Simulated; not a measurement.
# GaAsN: the cost of one run

Computed with an electronic-structure code (DFT PBE+D3(BJ), scalar-relativistic, plane waves, PAW, unless a step's input says otherwise).

3 further runs of the same task are left out: 3 set aside as unsound or not needed. Runs told in other sessions of the task aren't counted.

### 1 Starting point

It takes space group P1 (No. 1, triclinic). The conventional cell has a = 4.024 Å, b = 4.024 Å, c = 17.588 Å, α = 90.00°, β = 90.00°, γ = 120.00°. Ga (site symmetry 1) is surrounded by 1 N at 1.45 Å and 3 As at 2.40 Å. As (site symmetry 1) is surrounded by 3 Ga at 2.40 Å. N (site symmetry 1) is surrounded by 1 Ga at 1.45 Å.

Coordinates:

```cif
data_structure
_symmetry_space_group_name_H-M 'P 1'
_symmetry_Int_Tables_number 1
_cell_length_a 4.0242
_cell_length_b 4.0242
_cell_length_c 17.5876
_cell_angle_alpha 90.000
_cell_angle_beta 90.000
_cell_angle_gamma 120.000
_cell_volume 246.65
loop_
_atom_site_label
_atom_site_type_symbol
_atom_site_fract_x
_atom_site_fract_y
_atom_site_fract_z
_atom_site_occupancy
Ga1 Ga 0.33333 0.66667 0.26084 1
As1 As 0.66667 0.33333 0.22743 1
N1 N 0.50000 0.66667 0.33362 1
```

This is the geometry of the first run shown, built on a cell relaxed beforehand with the same method.

### 2 What is varied

Atoms count from 1 in the order of the input.

N is moved along a line over the surface and along the normal, above a rigid substrate.

The axes are (1) position of N3 along the first surface vector, from above Ga1: 6 values from 0.00 to 3.35 Å, periodic; (2) height of N3 above the plane of Ga1: 8 values from 0.47 to 3.69 Å.

Nothing else is relaxed. Points are written as (first, second).

### 3 Grid point (0.67 Å, 1.28 Å)

A dipole layer in the vacuum cancels the field that periodic copies would set up if the slab's two faces differ.

input.yaml reads:

```yaml
crystal:
  lattice:
    - [4.0241507487, 0.0, 0.0]
    - [-2.0120753743, 3.485016777, 0.0]
    - [0.0, 0.0, 17.5876032423]
  atoms:
    - { symbol: Ga, position: [0.3333333333, 0.6666666667, 0.2608430028] }
    - { symbol: As, position: [0.6666666667, 0.3333333333, 0.2274329222] }
    - { symbol: "N", position: [0.5, 0.6666666667, 0.3336215379], spin: 3.0 }
basis:
  ecutwfc: 420
kpoints:
  mp_grid: { grid: [9, 9, 1] }
hamiltonian:
  xc: pbe
  pseudopotentials: { kind: paw, paw: { folder: soft_1 } }
  dispersion: d3bj
scf:
  occupations: { method: gaussian, width: 0.05 }
output:
  forces: true
  eigenvalues: true
  populations: true
  write_density: true
  write_potential: true
  elf: true
  volumetric_format: npy
magnetization:
  spin_polarized: true
efield:
  axis: 3
  dipole_correction: true
  ramp_width: 0.04
```

Run with:

```
dft run input.yaml --threads 1 --pin off --max-ram 3072MiB --backend cpu --events-out ev --progress --plain --runs-dir out
```

Q: Estimate wall time and peak memory on 1 thread of Arm Neoverse V2, shared host.

About 78 s, with a peak of 0.65 GiB.
